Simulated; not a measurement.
**Al2W: one candidate of a structure search**

Where does this trial cell of Al2W go when cell and atoms are let free?

Method: DFT PBE, scalar-relativistic, plane waves, PAW.

**1. The system as given**

It takes space group F-43m (No. 216, cubic). Conventional cell: a = 7.493 Å, b = 7.493 Å, c = 7.493 Å, α = 90.00°, β = 90.00°, γ = 90.00°. Al (site symmetry 3m) is surrounded by 3 Al at 1.89 Å and 1 W at 2.09 Å. W (site symmetry -43m) has 4 Al at 2.09 Å as nearest neighbours. W (site symmetry -43m) has 12 Al at 3.06 Å as nearest neighbours.

Structure file:

```
Al W
1.0
     0.00000    3.74654    3.74654
     3.74654    0.00000    3.74654
     3.74654    3.74654    0.00000
Al W
4 2
Direct
  0.16089 0.16089 0.16089
  0.16089 0.16089 0.51733
  0.16089 0.51733 0.16089
  0.51733 0.16089 0.16089
  0.00000 0.00000 0.00000
  0.50000 0.50000 0.50000
```

A structure generator made this guess: random cell by space group and Wyckoff sites (F-43m, No. 216). Lengths come from tabulated atomic sizes and are only a guess.

**2. The guess as it stands, on a coarse mesh**

File input.yaml:

```yaml
crystal:
  lattice:
    - [0.0, 3.74653589, 3.74653589]
    - [3.74653589, 0.0, 3.74653589]
    - [3.74653589, 3.74653589, 0.0]
  atoms:
    - { symbol: Al, position: [0.16089002, 0.16089002, 0.16089002] }
    - { symbol: Al, position: [0.16089002, 0.16089002, 0.51732995] }
    - { symbol: Al, position: [0.16089002, 0.51732995, 0.16089002] }
    - { symbol: Al, position: [0.51732995, 0.16089002, 0.16089002] }
    - { symbol: W, position: [0.0, 0.0, 0.0] }
    - { symbol: W, position: [0.5, 0.5, 0.5] }
basis:
  ecutwfc: 420
kpoints:
  mp_grid: { grid: [4, 4, 4] }
hamiltonian:
  xc: pbe
scf:
  occupations: { method: gaussian, width: 0.1 }
  lower_state_search: "off"
output:
  forces: true
  stress: true
  eigenvalues: true
```

The run is started by

```
$ dft run input.yaml --threads 1 --pin off --max-ram 2560MiB --backend cpu --events-out ev --progress --plain --runs-dir out
```

Output, cut to the lines that bear on the results:

```text
Warning: RAYON_NUM_THREADS=1 ignored (pool sized by the plan → 1); use --threads N
[...]
Pseudopotentials: kind: paw
Pseudopotential: Al, paw, valence charge 3, recommended cutoff 420 eV (normal), Al.paw
Pseudopotential: W, paw, valence charge 14, recommended cutoff 420 eV (normal), W.paw
Functional definition: PBE
[...]
Crystal: 6 atoms, lattice volume = 105.177 Å³
Basis set: ecut = 420 eV, 2085 PW (Γ), exchange–correlation on 72×72×72 points (8 copies of the dense FFT grid, shifted against one another)
Bands: 26, of which v1, the nominal top of the filled ones, is band 20 counted from 1 (19 counted from 0)
Symmetry: 24 space group operations
Space group: F-43m (ITA 216), of the structure as read, at distance tolerance 4.7e-5 Å
k-points: 8 of 64 (time reversal used)
[...]
SCF iter   1: F=—  HF=-22891.131772 eV  |F-HF|=—  |Δ(HF+E_count)|=         —  Δρ=2.46e-2  dr2=2.02e0  ethr=1.77e-3  ⟨swp⟩=7.9  Hψ=1172  notcnv=0
[...]
SCF iter   7: F=-22890.963771 eV  HF=-22890.963771 eV  |F-HF|=2.31e-8  |Δ(HF+E_count)|=   1.98e-7  Δρ=1.03e-5  dr2=7.83e-8  ethr=2.50e-10  ⟨swp⟩=10.1  Hψ=1194  notcnv=0
[...]
SCF converged after 7 iterations
Free energy (F): -22890.963771 eV
[...]
E sigma→0 (E₀):  -22890.948777 eV
Entropy (-TS):   -0.029988 eV (-4.998 meV/atom)
Fermi energy:    10.084364 eV
[...]
--- Forces (eV/Å), atoms counted from 1 ---
  atom   1  Al    -9.95106093    -9.95106093    -9.95106093
  atom   2  Al     9.95106093     9.95106093    -9.95106093
  atom   3  Al     9.95106093    -9.95106093     9.95106093
  atom   4  Al    -9.95106093     9.95106093     9.95106093
  atom   5  W     -0.00000000     0.00000000     0.00000000
  atom   6  W      0.00000000    -0.00000000     0.00000000
[...]
--- Stress (GPa, compression-positive) ---
       75.349093      -0.000000       0.000000
       -0.000000      75.349093      -0.000000
        0.000000      -0.000000      75.349093
  P = ⅓ Tr σ = 75.3491 GPa (753.491 kbar)
--- Band table (eV; the first three rows and the last of 8) ---
  k-point 0: bands = ["-64.2722", "-61.8429", "-28.3986", "-28.3986", "-28.3986", "-26.5193", "-26.5193", "-26.5193", "-0.9206", "5.5717", "5.5717", "5.5717", "5.7284", "7.3949", "7.3949", "9.4450", "9.4450", "9.4450", "11.1694", "11.1694", "11.1694", "11.6957", "11.6980", "11.6980", [...]
[...]
```

Run time: 0.84 s. Hardware: 1 thread of AMD EPYC 9R45 (Zen 5), shared host; peak memory 0.37 GiB.

From the probe: pressure 75.3 GPa, largest force 17.24 eV/Å, gap on this mesh none (metal). A guess like this is first relaxed loosely on the coarse mesh.

**3. A loose first relaxation**

Changes to input.yaml since step 2:

```diff
@@ -25 +25,6 @@
   eigenvalues: true
+relax:
+  adjacent_minimum: "off"
+  f_tol: 0.04
+  max_steps: 70
+  cell: { stress_tol: 0.4 }
```

The run is started by

```
$ dft run input.yaml --threads 1 --pin off --max-ram 2560MiB --backend cpu --events-out ev --progress --plain --runs-dir out
```

Output:

```text
Warning: RAYON_NUM_THREADS=1 ignored (pool sized by the plan → 1); use --threads N
Engine: dft, x86_64-unknown-linux-gnu
[... 4 set-up lines as earlier in the session ...]
  parameter kappa = 0.804
  parameter beta = 0.06672455060314922
  exchange = pbe_x(kappa = kappa, mu = beta*pi^2/3)
  correlation = pbe_c(beta = beta)
Crystal: 6 atoms, lattice volume = 105.177 Å³
Basis set: ecut = 420 eV, 2085 PW (Γ), exchange–correlation on 72×72×72 points (8 copies of the dense FFT grid, shifted against one another)
Bands: 26, of which v1, the nominal top of the filled ones, is band 20 counted from 1 (19 counted from 0)
[... 2 set-up lines as earlier in the session ...]
k-points: 8 of 64 (time reversal used)
Non-local potential: Al, projectors of the file, l = 0: 2, l = 1: 2, l = 2: 1
Non-local potential: W, projectors of the file, l = 0: 3, l = 1: 2, l = 2: 2, l = 3: 1
PAW form: soft (Blöchl's): semilocal exchange-correlation on the pseudo side does not see the compensation charge
PAW one-centre angular grid: Al, 110 points (default); XC on 64 Gauss nodes
PAW one-centre angular grid: W, 590 points (default); XC on 64 Gauss nodes
Initial density: superposition of atomic densities (neutral atoms: chi_scale 0, normalization atom), corrected by the library's trained network
Initial wavefunctions: pseudopotential atomic-orbital guess
Functional: x = pbe(κ = 0.804, μ = 0.2195149727645171), c = pbe(β = 0.06672455060314922)
SCF iter   1: F=—  HF=-22891.131742 eV  |F-HF|=—  |Δ(HF+E_count)|=         —  Δρ=2.46e-2  dr2=2.02e0  ethr=1.77e-3  ⟨swp⟩=7.9  Hψ=1172  notcnv=0
preconditioner: auto → LDOS  [insulator: Δε(μ)=0.178 eV  Ē_g=5.024 eV  σ=0.100 eV  W_gap=0.63  n_scr=14 (ndim 8)  ℏωp=17.7 eV  f_vac=0.027  D(μ)=8.98/eV (n_scr^D=112)  ε∞_Penn≈13.5  β→1.0]
SCF iter   2: F=—  HF=-22890.989471 eV  |F-HF|=—  |Δ(HF+E_count)|=   1.42e-1  Δρ=1.18e-2  dr2=3.77e-1  ethr=1.77e-3  ⟨swp⟩=1.2  Hψ=275  notcnv=0
SCF iter   3: F=—  HF=-22890.968690 eV  |F-HF|=—  |Δ(HF+E_count)|=   2.08e-2  Δρ=3.95e-3  dr2=4.76e-2  ethr=9.42e-4  ⟨swp⟩=2.1  Hψ=239  notcnv=0  defer=8
SCF iter   4: F=—  HF=-22890.963693 eV  |F-HF|=—  |Δ(HF+E_count)|=   5.00e-3  Δρ=8.90e-4  dr2=1.37e-3  ethr=1.19e-4  ⟨swp⟩=2.5  Hψ=267  notcnv=0  defer=8
SCF iter   5: F=—  HF=-22890.963694 eV  |F-HF|=—  |Δ(HF+E_count)|=   6.86e-7  Δρ=1.57e-4  dr2=1.91e-5  ethr=3.43e-6  ⟨swp⟩=2.1  Hψ=271  notcnv=0  defer=8
SCF iter   6: F=—  HF=-22890.963771 eV  |F-HF|=—  |Δ(HF+E_count)|=   7.74e-5  Δρ=4.95e-5  dr2=4.74e-6  ethr=4.78e-8  ⟨swp⟩=2.0  Hψ=316  notcnv=0  defer=9
SCF iter   7: F=-22890.963771 eV  HF=-22890.963771 eV  |F-HF|=2.42e-8  |Δ(HF+E_count)|=   2.01e-7  Δρ=1.02e-5  dr2=7.78e-8  ethr=2.50e-10  ⟨swp⟩=10.1  Hψ=1194  notcnv=0
SCF 1 converged in 7 iterations: F = -22890.963771 eV  dr2 = 7.78e-8
relax step   1: F+E_penalty+E_count = -22890.96377111 eV  Δ(F+E_penalty+E_count) = +0.000e0 eV  max|allowed force component| = 9.951e0 eV/Å  Δτ_max = 0.0000 Å  P = +75.349 GPa  Ω = 105.177 Å³  (7 SCF iters, dr2 threshold 1.00e-7 eV, accepted)
Crystal: 6 atoms, lattice volume = 121.698 Å³
Basis set: ecut = 420 eV, 2421 PW (Γ), exchange–correlation on 72×72×72 points (8 copies of the dense FFT grid, shifted against one another)
Initial density: handed on by an earlier stage of this run
Initial wavefunctions: those handed on with the density
SCF iter   1: F=—  HF=-22900.679369 eV  |F-HF|=—  |Δ(HF+E_count)|=         —  Δρ=4.10e-2  dr2=5.67e0  ethr=3.10e-3  ⟨swp⟩=6.8  Hψ=980  notcnv=0
preconditioner: auto → LDOS  [metal: Δε(μ)=0.073 eV  Ē_g=4.210 eV  σ=0.100 eV  W_gap=0.39  n_scr=26 (ndim 8)  ℏωp=16.5 eV  f_vac=0.045  D(μ)=7.65/eV (n_scr^D=64)  β→1.0]
SCF iter   2: F=—  HF=-22899.752139 eV  |F-HF|=—  |Δ(HF+E_count)|=   9.27e-1  Δρ=1.93e-2  dr2=7.53e-1  ethr=3.10e-3  ⟨swp⟩=2.9  Hψ=429  notcnv=0  defer=11
SCF iter   3: F=—  HF=-22899.698304 eV  |F-HF|=—  |Δ(HF+E_count)|=   5.38e-2  Δρ=6.23e-3  dr2=9.52e-2  ethr=1.88e-3  ⟨swp⟩=2.1  Hψ=338  notcnv=0  defer=9
SCF iter   4: F=—  HF=-22899.688502 eV  |F-HF|=—  |Δ(HF+E_count)|=   9.80e-3  Δρ=2.15e-3  dr2=1.40e-2  ethr=2.38e-4  ⟨swp⟩=1.5  Hψ=253  notcnv=0  defer=9
SCF iter   5: F=—  HF=-22899.686927 eV  |F-HF|=—  |Δ(HF+E_count)|=   1.58e-3  Δρ=5.62e-4  dr2=9.59e-4  ethr=3.50e-5  ⟨swp⟩=2.1  Hψ=259  notcnv=0  defer=9
SCF iter   6: F=—  HF=-22899.686846 eV  |F-HF|=—  |Δ(HF+E_count)|=   8.11e-5  Δρ=1.08e-4  dr2=1.60e-5  ethr=2.40e-6  ⟨swp⟩=1.9  Hψ=233  notcnv=0  defer=9
SCF iter   7: F=—  HF=-22899.686986 eV  |F-HF|=—  |Δ(HF+E_count)|=   1.40e-4  Δρ=2.13e-5  dr2=8.94e-7  ethr=4.01e-8  ⟨swp⟩=2.0  Hψ=299  notcnv=0  defer=9
SCF iter   8: F=-22899.686986 eV  HF=-22899.686986 eV  |F-HF|=1.22e-8  |Δ(HF+E_count)|=   1.71e-7  Δρ=3.82e-6  dr2=3.09e-8  ethr=1.50e-9  ⟨swp⟩=11.2  Hψ=946  notcnv=0
SCF 2 converged in 8 iterations: F = -22899.686986 eV  dr2 = 3.09e-8
relax step   2: F+E_penalty+E_count = -22899.68698617 eV  Δ(F+E_penalty+E_count) = -8.723e0 eV  max|allowed force component| = 2.826e0 eV/Å  Δτ_max = 0.0734 Å  P = +38.045 GPa  Ω = 121.698 Å³  energy of the carried Pulay correction = -5.013e-3 eV  (8 SCF iters, dr2 threshold 6.00e-7 eV, accepted)
Crystal: 6 atoms, lattice volume = 139.496 Å³
Basis set: ecut = 420 eV, 2733 PW (Γ), exchange–correlation on 72×72×72 points (8 copies of the dense FFT grid, shifted against one another)
SCF iter   1: F=—  HF=-22903.681273 eV  |F-HF|=—  |Δ(HF+E_count)|=         —  Δρ=4.63e-2  dr2=1.13e1  ethr=3.10e-3  ⟨swp⟩=7.0  Hψ=965  notcnv=0
preconditioner: auto → LDOS  [metal: Δε(μ)=0.091 eV  Ē_g=3.820 eV  σ=0.100 eV  W_gap=0.44  n_scr=26 (ndim 8)  ℏωp=15.4 eV  f_vac=0.055  D(μ)=7.27/eV (n_scr^D=64)  β→1.0]
SCF iter   2: F=—  HF=-22903.339278 eV  |F-HF|=—  |Δ(HF+E_count)|=   3.42e-1  Δρ=2.20e-2  dr2=1.89e0  ethr=3.10e-3  ⟨swp⟩=2.9  Hψ=427  notcnv=0  defer=8
SCF iter   3: F=—  HF=-22902.969095 eV  |F-HF|=—  |Δ(HF+E_count)|=   3.70e-1  Δρ=7.56e-3  dr2=8.57e-2  ethr=3.10e-3  ⟨swp⟩=2.5  Hψ=326  notcnv=0  defer=8
SCF iter   4: F=—  HF=-22902.969008 eV  |F-HF|=—  |Δ(HF+E_count)|=   8.76e-5  Δρ=2.99e-3  dr2=2.23e-2  ethr=2.14e-4  ⟨swp⟩=1.0  Hψ=272  notcnv=0  defer=8
SCF iter   5: F=—  HF=-22902.968607 eV  |F-HF|=—  |Δ(HF+E_count)|=   4.01e-4  Δρ=4.26e-4  dr2=4.09e-4  ethr=5.57e-5  ⟨swp⟩=1.0  Hψ=200  notcnv=0  defer=8
SCF iter   6: F=—  HF=-22902.968796 eV  |F-HF|=—  |Δ(HF+E_count)|=   1.89e-4  Δρ=9.34e-5  dr2=2.02e-5  ethr=1.02e-6  ⟨swp⟩=2.2  Hψ=291  notcnv=0  defer=8
SCF iter   7: F=—  HF=-22902.968794 eV  |F-HF|=—  |Δ(HF+E_count)|=   1.37e-6  Δρ=2.77e-5  dr2=1.76e-6  ethr=5.05e-8  ⟨swp⟩=2.1  Hψ=309  notcnv=0  defer=8
SCF iter   8: F=-22902.968794 eV  HF=-22902.968794 eV  |F-HF|=7.29e-9  |Δ(HF+E_count)|=   9.45e-8  Δρ=4.65e-6  dr2=4.81e-8  ethr=1.50e-9  ⟨swp⟩=9.9  Hψ=919  notcnv=0
SCF 3 converged in 8 iterations: F = -22902.968794 eV  dr2 = 4.81e-8
relax step   3: F+E_penalty+E_count = -22902.96879441 eV  Δ(F+E_penalty+E_count) = -3.282e0 eV  max|allowed force component| = 1.621e0 eV/Å  Δτ_max = 0.0129 Å  P = +19.072 GPa  Ω = 139.496 Å³  energy of the carried Pulay correction = -9.664e-3 eV  (8 SCF iters, dr2 threshold 6.00e-7 eV, accepted)
[... 12 lines left out ...]
relax step   4: F+E_penalty+E_count = -22904.65611334 eV  Δ(F+E_penalty+E_count) = -1.687e0 eV  max|allowed force component| = 5.376e-1 eV/Å  Δτ_max = 0.0231 Å  P = +6.922 GPa  Ω = 158.909 Å³  energy of the carried Pulay correction = -1.404e-2 eV  (8 SCF iters, dr2 threshold 6.00e-7 eV, accepted)
[... 12 lines left out ...]
relax step   5: F+E_penalty+E_count = -22905.02610667 eV  Δ(F+E_penalty+E_count) = -3.700e-1 eV  max|allowed force component| = 1.886e-1 eV/Å  Δτ_max = 0.0120 Å  P = +1.307 GPa  Ω = 172.590 Å³  energy of the carried Pulay correction = -1.676e-2 eV  (8 SCF iters, dr2 threshold 6.00e-7 eV, accepted)
[... 12 lines left out ...]
relax step   6: F+E_penalty+E_count = -22905.04686704 eV  Δ(F+E_penalty+E_count) = -2.076e-2 eV  max|allowed force component| = 4.798e-2 eV/Å  Δτ_max = 0.0060 Å  P = +0.110 GPa  Ω = 176.183 Å³  energy of the carried Pulay correction = -1.744e-2 eV  (7 SCF iters, dr2 threshold 6.00e-7 eV, accepted)
[... 9 lines left out ...]
relax step   7: F+E_penalty+E_count = -22905.04731944 eV  Δ(F+E_penalty+E_count) = -4.524e-4 eV  max|allowed force component| = 3.811e-4 eV/Å  Δτ_max = 0.0020 Å  P = -0.003 GPa  Ω = 176.567 Å³  energy of the carried Pulay correction = -1.751e-2 eV  (5 SCF iters, dr2 threshold 1.44e-7 eV, accepted)
[... 12 lines left out ...]
relax step   8: F+E_penalty+E_count = -22905.29278493 eV  Δ(F+E_penalty+E_count) = -2.455e-1 eV  max|allowed force component| = 7.698e-3 eV/Å  Δτ_max = 0.0000 Å  P = +1.541 GPa  Ω = 176.567 Å³  stress off target by 1.54e0 GPa  SCF on the basis re-selected at this cell (its energy is not comparable with the rows above)  (7 SCF iters)
[... 13 lines left out ...]
relax step   9: F+E_penalty+E_count = -22905.31904100 eV  Δ(F+E_penalty+E_count) = -2.626e-2 eV  max|allowed force component| = 7.332e-3 eV/Å  Δτ_max = 0.0010 Å  P = +0.285 GPa  Ω = 181.433 Å³  energy of the carried Pulay correction = -9.684e-4 eV  (7 SCF iters, dr2 threshold 6.00e-7 eV, accepted)
iter 1 solved again at ethr=1.12e-5 eV; its pass at ethr=3.10e-3 eV (dr2=4.47e-3 eV) is discarded
SCF iter   1: F=—  HF=-22905.319566 eV  |F-HF|=—  |Δ(HF+E_count)|=         —  Δρ=7.44e-5  dr2=6.99e-7  ethr=1.12e-5  ⟨swp⟩=2.4  Hψ=1350  notcnv=0
eigensolver tolerance schedule: the retry pair's looser diagonalisation over-reported the residual by 6400.14 of it (diagonalisation noise at an unbounded share of the residual, at the tolerance the schedule requests for it); recorded, not acted on — ethr = c·dr2/N_el stays at c = 1.0e-1
preconditioner: auto → LDOS  [metal: Δε(μ)=0.025 eV  Ē_g=3.229 eV  σ=0.100 eV  W_gap=0.14  n_scr=26 (ndim 8)  ℏωp=13.5 eV  f_vac=0.064  D(μ)=10.00/eV (n_scr^D=112)  β→1.0]
SCF iter   2: F=—  HF=-22905.320019 eV  |F-HF|=—  |Δ(HF+E_count)|=   4.53e-4  Δρ=1.11e-5  dr2=4.73e-7  ethr=1.75e-9  ⟨swp⟩=3.1  Hψ=522  notcnv=0
SCF iter   3: F=—  HF=-22905.320019 eV  |F-HF|=—  |Δ(HF+E_count)|=   5.88e-7  Δρ=4.02e-6  dr2=2.76e-8  ethr=1.18e-9  ⟨swp⟩=2.0  Hψ=288  notcnv=0
SCF iter   4: F=-22905.320019 eV  HF=-22905.320019 eV  |F-HF|=4.14e-8  |Δ(HF+E_count)|=   4.68e-7  Δρ=1.21e-6  dr2=3.34e-9  ethr=9.60e-12  ⟨swp⟩=4.4  Hψ=889  notcnv=0
SCF 10 converged in 4 iterations: F = -22905.320019 eV  dr2 = 3.34e-9
relax step  10: F+E_penalty+E_count = -22905.32001906 eV  Δ(F+E_penalty+E_count) = -9.781e-4 eV  max|allowed force component| = 7.341e-3 eV/Å  Δτ_max = 0.0000 Å  P = +0.282 GPa  Ω = 181.433 Å³  stress off target by 2.82e-1 GPa  SCF on the basis re-selected at this cell (its energy is not comparable with the rows above)  (4 SCF iters)
basis re-selected at this cell: Δ(F+E_penalty+E_count) = -9.781e-4 eV, ΔP = -0.002 GPa vs the last step (what re-selecting the basis moved, of the pressure what is left beyond the Pulay correction that the steps carried, after the strain that the cell walked since its last selection, with what the two solves' SCF thresholds leave and, on support functions, any second-order correction that the steps lacked; it is no measure of the basis error at this ecutwfc). This SCF's stress stands 2.82e-1 GPa from its target on what of the cell is left free (relax.cell.stress_tol is 4.00e-1 GPa) and its largest allowed force component is 7.34e-3 eV/Å (relax.f_tol is 4.00e-2 eV/Å): within both
SCF converged after 4 iterations
Free energy (F): -22905.320019 eV
Harris-Foulkes:  -22905.320019 eV  (|F-HF|=4.14e-8)
Internal energy: -22905.270039 eV  (E = F + TS)
E sigma→0 (E₀):  -22905.295029 eV
Entropy (-TS):   -0.049980 eV (-8.330 meV/atom)
Fermi energy:    4.437152 eV
--- Per-component energies (eV) ---
  E_band       = -628.390464
  E_kinetic    = 973.095312
  E_local      = -3298.521310  (includes V_loc(G=0)·N_el)
  E_nonlocal   = 57.079661
  E_hartree    = 1239.924036
  E_xc         = -676.655853
  E_vxc        = -571.517847  (∫ρ·V_xc dr)
  E_paw        = -18997.934390  (= ΣΔE_a)
  E_vpaw       = -268.377163  (= ΣTr[D̂ρ^β])
  E_aug_tail   = -0.000133  (compensation charges beyond the density's cutoff)
  E_ewald      = -2202.257361
  E_smearing   = -0.049980  (= −TS)
  E_closure    = -0.000000  (closes the sum)
  Σ components = -22905.320019   (vs F -22905.320019, Δ=0.00e0)
--- Forces (eV/Å), atoms counted from 1 ---
  atom   1  Al     0.00734093     0.00734093     0.00734093
  atom   2  Al    -0.00734093    -0.00734093     0.00734093
  atom   3  Al    -0.00734093     0.00734093    -0.00734093
  atom   4  Al     0.00734093    -0.00734093    -0.00734093
  atom   5  W     -0.00000000     0.00000000    -0.00000000
  atom   6  W     -0.00000000    -0.00000000     0.00000000
  max |Σ_I F_I| component: 1.19e-16 eV/Å
--- Stress (GPa, compression-positive) ---
        0.282461       0.000000       0.000000
        0.000000       0.282461       0.000000
        0.000000       0.000000       0.282461
  P = ⅓ Tr σ = 0.2825 GPa (2.825 kbar)
--- Band table (eV; the first three rows and the last of 8) ---
  k-point 0: bands = ["-70.1499", "-68.2777", "-34.2891", "-34.2891", "-34.2891", "-32.6652", "-32.6652", "-32.6652", "-3.8416", "0.9452", "1.0906", "1.0906", "1.0906", "2.9919", "2.9919", "3.6044", "3.6044", "3.6044", "4.0016", "4.9930", "4.9930", "4.9930", "5.0897", "5.0897", "5.4422", "5.4422"]
  k-point 1: bands = ["-70.1499", "-68.2777", "-34.2891", "-34.2891", "-34.2891", "-32.6652", "-32.6652", "-32.6652", "-3.6984", "-0.0300", "1.0805", "1.0805", "1.8453", "2.8840", "3.1282", "3.1282", "3.5282", "3.5282", "4.2544", "4.5177", "4.5177", "5.2666", "5.3441", "5.3441", "5.6992", "5.6992"]
  k-point 2: bands = ["-70.1499", "-68.2777", "-34.2891", "-34.2891", "-34.2891", "-32.6652", "-32.6652", "-32.6652", "-3.5295", "-0.5185", "1.0696", "1.0696", "1.6233", "3.2381", "3.2381", "3.2483", "3.6384", "3.6384", "4.0931", "4.0931", "4.3008", "5.2959", "5.3347", "5.3347", "5.9267", "5.9267"]
  k-point 7: bands = ["-70.1499", "-68.2777", "-34.2891", "-34.2891", "-34.2891", "-32.6652", "-32.6652", "-32.6652", "-3.4151", "-0.6057", "0.3681", "0.9903", "2.6605", "2.9026", "3.1847", "3.2663", "3.8235", "3.8486", "3.9677", "4.2839", "4.6067", "4.6920", "5.0229", "5.1287", "5.3930", "6.0924"]
--- Relaxed structure (8 steps of the walk, 8 accepted, 2 SCFs on fresh bases) ---
  F+E_penalty+E_count = -22905.32001906 eV   max|allowed force component| = 7.341e-3 eV/Å   (the final SCF, on the basis selected at the relaxed cell)
  cell:  # Å, volume = 181.4326 Å³
    - [-2.566874809972897e-33, 4.493261986713286, 4.493261986713286]
    - [4.493261986713286, -2.203789101217714e-33, 4.493261986713286]
    - [4.493261986713286, 4.493261986713286, 2.2355544002789424e-33]
  atoms:
    - { symbol: Al, position: [0.15084465500125036, 0.15084465500125036, 0.15084465500125036] }
    - { symbol: Al, position: [0.15084465500125036, 0.15084465500125036, 0.5474660349962487] }
    - { symbol: Al, position: [0.15084465500125036, 0.5474660349962487, 0.15084465500125038] }
    - { symbol: Al, position: [0.5474660349962487, 0.15084465500125036, 0.15084465500125038] }
    - { symbol: W, position: [6.655921816664253e-19, -1.4469395253617974e-19, 2.41156587560298e-19] }
    - { symbol: W, position: [0.5, 0.5, 0.5] }
```

It took 9.5 s on 1 thread of AMD EPYC 9R45 (Zen 5), shared host; peak memory 0.46 GiB.

Relaxation path:

| step | energy from step 1 (eV/cell) | largest force component (eV/Å) | pressure (GPa) | volume (Å³) |
| --- | --- | --- | --- | --- |
| 1 | 0.0000 | 9.9511 | 75.35 | 105.18 |
| 2 | -8.7232 | 2.8264 | 38.04 | 121.70 |
| 3 | -12.0050 | 1.6215 | 19.07 | 139.50 |
| 4 | -13.6923 | 0.5376 | 6.92 | 158.91 |
| 5 | -14.0623 | 0.1886 | 1.31 | 172.59 |
| 6 | -14.0831 | 0.0480 | 0.11 | 176.18 |
| 7 | -14.0835 | 0.0004 | 0.00 | 176.57 |
| 8 | -14.3290 | 0.0077 | 1.54 | 176.57 |
| 9 | -14.3553 | 0.0073 | 0.28 | 181.43 |
| 10 | -14.3562 | 0.0073 | 0.28 | 181.43 |

Step 1 is the start. Steps 8, 10 each repeat the geometry before them on a plane-wave basis chosen anew, so the energy can jump there without any move.

Lengths and angles in the start's conventional setting:

|  | before | after | change |
| --- | --- | --- | --- |
| a (Å) | 7.493 | 8.987 | +19.9 % |
| b (Å) | 7.493 | 8.987 | +19.9 % |
| c (Å) | 7.493 | 8.987 | +19.9 % |
| volume (Å³/atom) | 17.53 | 30.24 | +72.5 % |
| shortest distance (Å) | 1.889 | 2.348 | +24.3 % |
| space group (0.01 Å) | F-43m | F-43m | same |

Forces and stress were held to the start's 24 operations: a distortion of lower symmetry was not tested.

[end of part 1 of 2]
